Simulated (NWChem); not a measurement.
Molecule: CH3F3Si; SMILES C[Si](F)(F)F

```xyz
8

C      0.0000     0.0000     1.8269
Si     0.0000     0.0000    -0.0049
F     -0.8303    -1.2350    -0.6048
F      1.4847    -0.1016    -0.6048
F     -0.6544     1.3366    -0.6048
H     -1.0276     0.0737     2.2127
H      0.5776     0.8531     2.2127
H      0.4500    -0.9268     2.2127
```
Atoms are numbered in this order, from 1.

Program: NWChem. Coordinates come from a PBE0/def2-SVP optimisation. Level: PBE0/def2-SVP with SMD (1 M gas to 1 M solution), gas-phase geometry. Reactions with the solvent are ignored.

Problem. Predict the results for solvent toluene. Quantities: solvation free energy (kcal/mol); cavity-dispersion-structure term (kcal/mol); dipole in solution (D).

Solution. 
```yaml
solvation free energy (kcal/mol): -2.2
cavity-dispersion-structure term (kcal/mol): 0.3
dipole in solution (D): 2.87
```
